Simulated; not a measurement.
# B: from a guess to a relaxed structure

The task: take a trial cell of B to zero force and stress.

Computed with an electronic-structure code (DFT PBE, scalar-relativistic, plane waves, PAW, unless a step's input says otherwise).

**1. The system as given**

The structure is orthorhombic, space group Cmmm (No. 65). Conventional cell: a = 2.704 Å, b = 6.455 Å, c = 3.820 Å, α = 90.00°, β = 90.00°, γ = 90.00°. Around B (site symmetry mm2) lie 3 B at 1.61 to 1.62 Å. B (site symmetry m2m) has 4 B at 1.61 to 1.62 Å as nearest neighbours.

As a file:

```cif
data_structure
_symmetry_space_group_name_H-M 'P 1'
_symmetry_Int_Tables_number 1
_cell_length_a 3.4993
_cell_length_b 3.4993
_cell_length_c 3.8197
_cell_angle_alpha 90.000
_cell_angle_beta 90.000
_cell_angle_gamma 134.535
_cell_volume 33.34
loop_
_atom_site_label
_atom_site_type_symbol
_atom_site_fract_x
_atom_site_fract_y
_atom_site_fract_z
_atom_site_occupancy
B1 B 0.50000 0.50000 0.78960 1
B2 B 0.50000 0.50000 0.21040 1
B3 B 0.31730 0.68270 0.50000 1
B4 B 0.68270 0.31730 0.50000 1
```

The cell is invented: 3-, 4-connected net of one element (Cmmm, No. 65). Lengths come from tabulated atomic sizes and are only a guess.

**2. Probe: one point on a coarse mesh**

File input.yaml:

```yaml
crystal:
  lattice:
    - [1.35224485, -3.22748072, 0.0]
    - [1.35224485, 3.22748072, 0.0]
    - [0.0, 0.0, 3.8196709]
  atoms:
    - { symbol: B, position: [0.5, 0.5, 0.789599] }
    - { symbol: B, position: [0.5, 0.5, 0.210401] }
    - { symbol: B, position: [0.3173019, 0.6826981, 0.5] }
    - { symbol: B, position: [0.6826981, 0.3173019, 0.5] }
basis:
  ecutwfc: 420
kpoints:
  mp_grid: { grid: [6, 6, 4] }
hamiltonian:
  xc: pbe
scf:
  occupations: { method: gaussian, width: 0.1 }
  lower_state_search: "off"
output:
  forces: true
  stress: true
  eigenvalues: true
```

Run with:

```bash
$ dft run input.yaml --threads 1 --pin off --max-ram 2560MiB --backend cpu --events-out ev --progress --plain --runs-dir out
```

The log of the run (excerpt; [...] marks lines left out):

```text
Warning: RAYON_NUM_THREADS=1 ignored (pool sized by the plan → 1); use --threads N
[...]
Pseudopotentials: kind: paw
Pseudopotential: B, paw, valence charge 3, recommended cutoff 420 eV (normal), B.paw
Functional definition: PBE
[...]
Crystal: 4 atoms, lattice volume = 33.341 Å³
Basis set: ecut = 420 eV, 651 PW (Γ), exchange–correlation on 48×48×54 points (8 copies of the dense FFT grid, shifted against one another)
Bands: 10, of which v1, the nominal top of the filled ones, is band 6 counted from 1 (5 counted from 0)
Symmetry: 8 space group operations
Space group: Cmmm (ITA 65), of the structure as read, at distance tolerance 3.2e-5 Å
k-points: 39 of 144
[...]
SCF converged after 6 iterations
Free energy (F): -618.630519 eV
[...]
E sigma→0 (E₀):  -618.624316 eV
Entropy (-TS):   -0.012406 eV (-3.101 meV/atom)
Fermi energy:    6.650940 eV
[...]
--- Forces (eV/Å), atoms counted from 1 ---
  atom   1  B      0.00000000     0.00000000     1.41588766
  atom   2  B      0.00000000    -0.00000000    -1.41588766
  atom   3  B      0.00000000     2.21100726     0.00000000
  atom   4  B      0.00000000    -2.21100726    -0.00000000
[...]
--- Stress (GPa, compression-positive) ---
       36.741060       0.000000      -0.000000
        0.000000      30.329624       0.000000
       -0.000000       0.000000      32.906100
  P = ⅓ Tr σ = 33.3256 GPa (333.256 kbar)
--- Band table (eV; the first three rows and the last of 39) ---
  k-point 0: bands = ["-7.1558", "0.7863", "1.2900", "2.8570", "3.3528", "7.6651", "8.7398", "9.5560", "14.5263", "16.2060"]
[...]
```

It took 0.93 s on 1 thread of Intel Xeon Platinum 8259CL at 2.50GHz (Skylake/Cascade Lake), shared host; peak memory 0.34 GiB.

From the probe: pressure 33.3 GPa, largest force 2.21 eV/Å, gap on this mesh none (metal). A cheap, loose relaxation comes first.

(Part 1 of 4 ends here.)
